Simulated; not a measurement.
# MgPt: one candidate structure, part 2 of 2

Where does MgPt go from the start given, wurtzite type (P6_3mc, No. 186)?

DFT PBE, scalar-relativistic, plane waves, PAW.

### Step 4. Full relaxation

File input.yaml:

```yaml
crystal:
  lattice:
    - [4.5018212615, 0.0, 0.0]
    - [-2.2509106308, 3.8986915758, 0.0]
    - [0.0, 0.0, 5.2293013499]
  atoms:
    - { symbol: Mg, position: [0.3333333333, 0.6666666667, 0.75] }
    - { symbol: Mg, position: [0.6666666667, 0.3333333333, 0.25] }
    - { symbol: Pt, position: [0.3333333333, 0.6666666667, 0.25] }
    - { symbol: Pt, position: [0.6666666667, 0.3333333333, 0.75] }
basis:
  ecutwfc: 420
kpoints:
  mp_grid: { grid: [12, 12, 10] }
hamiltonian:
  xc: pbe
scf:
  occupations: { method: gaussian, width: 0.1 }
output:
  forces: true
  stress: true
  eigenvalues: true
  write_density: true
  write_potential: true
  elf: true
  volumetric_format: npy
relax:
  adjacent_minimum: "off"
  f_tol: 0.01
  max_steps: 80
  cell: { stress_tol: 0.05 }
```

The run is started by

```
$ dft run input.yaml --threads 1 --pin off --max-ram 2560MiB --backend cpu --events-out ev --progress --plain --runs-dir out
```

What it wrote (excerpt; [...] marks lines left out):

```text
Warning: RAYON_NUM_THREADS=1 ignored (pool sized by the plan → 1); use --threads N
[...]
Pseudopotentials: kind: paw
Pseudopotential: Mg, paw, valence charge 10, recommended cutoff 420 eV (normal), Mg.paw
Pseudopotential: Pt, paw, valence charge 18, recommended cutoff 420 eV (normal), Pt.paw
Functional definition: PBE
[...]
Crystal: 4 atoms, lattice volume = 91.781 Å³
Basis set: ecut = 420 eV, 1811 PW (Γ), exchange–correlation on 64×64×72 points (8 copies of the dense FFT grid, shifted against one another)
Bands: 34, of which v1, the nominal top of the filled ones, is band 28 counted from 1 (27 counted from 0)
Symmetry: 24 space group operations
Space group: P63/mmc (ITA 194), of the structure as read, at distance tolerance 4.5e-5 Å
k-points: 114 of 1440
[...]
--- Stress (GPa, compression-positive) ---
        0.006933       0.000000       0.000000
        0.000000       0.006933       0.000000
        0.000000       0.000000      -0.011947
  P = ⅓ Tr σ = 0.0006 GPa (0.006 kbar)
--- Band table (eV; the first three rows and the last of 114) ---
[...]
--- Relaxed structure (2 steps of the walk, 2 accepted, 1 SCFs on fresh bases) ---
  F+E_penalty+E_count = -28894.03461023 eV   max|allowed force component| = 1.077e-17 eV/Å   (the final SCF, on the basis selected at the relaxed cell)
  cell:  # Å, volume = 92.0663 Å³
    - [4.507023337219825, 2.890087042548605e-11, 0.0]
    - [-2.2535116686349412, 3.9031967054672365, 0.0]
    - [0.0, 0.0, 5.233477564724803]
  atoms:
    - { symbol: Mg, position: [0.3333333333333333, 0.6666666666666666, 0.7499999999999998] }
    - { symbol: Mg, position: [0.6666666666666666, 0.3333333333333333, 0.24999999999999997] }
    - { symbol: Pt, position: [0.3333333333333333, 0.6666666666666666, 0.24999999999999997] }
    - { symbol: Pt, position: [0.6666666666666666, 0.3333333333333333, 0.7499999999999998] }
```

Run time: 57 s. Hardware: 1 thread of Arm Neoverse V2, shared host; peak memory 0.52 GiB.

Step by step:

```
step  energy from step 1 (eV/cell)  largest force component (eV/Å)  pressure (GPa)  volume (Å³)
   1                        0.0000                          0.0000            0.18        91.78
   2                       -0.0001                          0.0000            0.00        92.07
   3                       -0.0002                          0.0000            0.00        92.07
```

Step 1 is the start. Step 3 repeats the geometry before it on a plane-wave basis chosen anew for that cell, so its energy need not be comparable with the rows above.

|  | before | after | change |
| --- | --- | --- | --- |
| a (Å) | 4.502 | 4.507 | +0.1 % |
| b (Å) | 4.502 | 4.507 | +0.1 % |
| c (Å) | 5.229 | 5.233 | +0.1 % |
| volume (Å³/atom) | 22.95 | 23.02 | +0.3 % |
| shortest distance (Å) | 2.599 | 2.602 | +0.1 % |
| space group (0.01 Å) | P6_3/mmc | P6_3/mmc | same |

The run keeps the 24 symmetry operations of the start, so it could not have lowered the symmetry.

Density in a lattice plane of the grid's cell (edges 4.51 and 5.23 Å, at 0.333 of the third edge), which holds Mg and Pt.

Values in e/Å³, 12 rows by 10 columns:
```
 0.10  0.06  0.06  0.08  0.17  0.48  1.29  1.55  0.69  0.23
 0.14  0.07  0.06  0.10  0.31  1.71  6.22  7.38  2.99  0.51
 0.17  0.07  0.06  0.12  0.41  2.95  9.75 11.21  5.09  0.75
 0.14  0.07  0.06  0.10  0.31  1.70  6.26  7.46  2.99  0.51
 0.10  0.06  0.06  0.08  0.17  0.48  1.27  1.53  0.68  0.23
 0.08  0.07  0.07  0.08  0.11  0.18  0.29  0.32  0.22  0.12
 0.10  0.11  0.11  0.10  0.10  0.12  0.19  0.22  0.14  0.10
 0.14  0.18  0.19  0.16  0.12  0.21  3.35  5.64  0.53  0.12
 0.17  0.22  0.23  0.19  0.14  0.59 14.88 23.80  2.29  0.14
 0.14  0.18  0.19  0.15  0.12  0.23  3.89  6.47  0.61  0.12
 0.10  0.11  0.11  0.10  0.10  0.12  0.20  0.24  0.14  0.10
 0.08  0.07  0.07  0.08  0.10  0.18  0.28  0.30  0.21  0.12
```
Columns run along the first of these edges and rows up along the second, over one cell in 10 and 12 even steps from the bottom left corner. Atoms in the plane (fractional): Mg at (0.67, 0.25), Pt at (0.67, 0.75).

ELF in the same plane.

Values, 12 rows by 10 columns:
```
0.25 0.17 0.15 0.22 0.30 0.33 0.41 0.44 0.35 0.31
0.33 0.17 0.13 0.28 0.35 0.45 0.63 0.65 0.52 0.35
0.36 0.16 0.11 0.31 0.37 0.53 0.67 0.69 0.60 0.38
0.33 0.17 0.13 0.28 0.35 0.45 0.64 0.66 0.53 0.35
0.25 0.17 0.15 0.22 0.30 0.33 0.41 0.44 0.35 0.31
0.20 0.19 0.20 0.20 0.25 0.33 0.35 0.35 0.34 0.27
0.25 0.24 0.24 0.25 0.25 0.15 0.07 0.07 0.11 0.23
0.33 0.27 0.27 0.31 0.26 0.08 0.40 0.43 0.17 0.15
0.36 0.29 0.27 0.33 0.25 0.16 0.34 0.25 0.31 0.12
0.33 0.27 0.26 0.31 0.26 0.08 0.37 0.39 0.17 0.15
0.25 0.24 0.24 0.25 0.25 0.15 0.07 0.07 0.11 0.23
0.20 0.19 0.20 0.19 0.25 0.33 0.38 0.38 0.35 0.27
```
Columns run along the first of these edges and rows up along the second, over one cell in 10 and 12 even steps from the bottom left corner. Atoms in the plane (fractional): Mg at (0.67, 0.25), Pt at (0.67, 0.75).

Both are smooth fields of the valence electrons: close to the nuclei they are not physical.

The highest ELF values outside the cores: 0.45 on the Pt–Mg line, 1.3 Å from Pt.

### Step 5. Results

What follows sums up all 2 parts. Changes of volume or cell count from the first structure of part 1.

Formation energies count from the elements, computed with the same settings in runs not shown here.

```
                          quantity                                                                       value
                              cell  a = 4.507 Å, b = 4.507 Å, c = 5.233 Å, α = 90.00°, β = 90.00°, γ = 120.00°
                       space group                                                          P6_3/mmc (No. 194)
                            volume                                                               23.02 Å³/atom
                   gap on the mesh                                                                none (metal)
formation energy from the elements                                                              -0.099 eV/atom
```

In words: The structure ended in another space group than at the start: P6_3mc to P6_3/mmc. With -0.10 eV/atom it lies under the elements, which doesn't yet make it stable against other compounds of them. Spin-orbit coupling is left out for Pt.
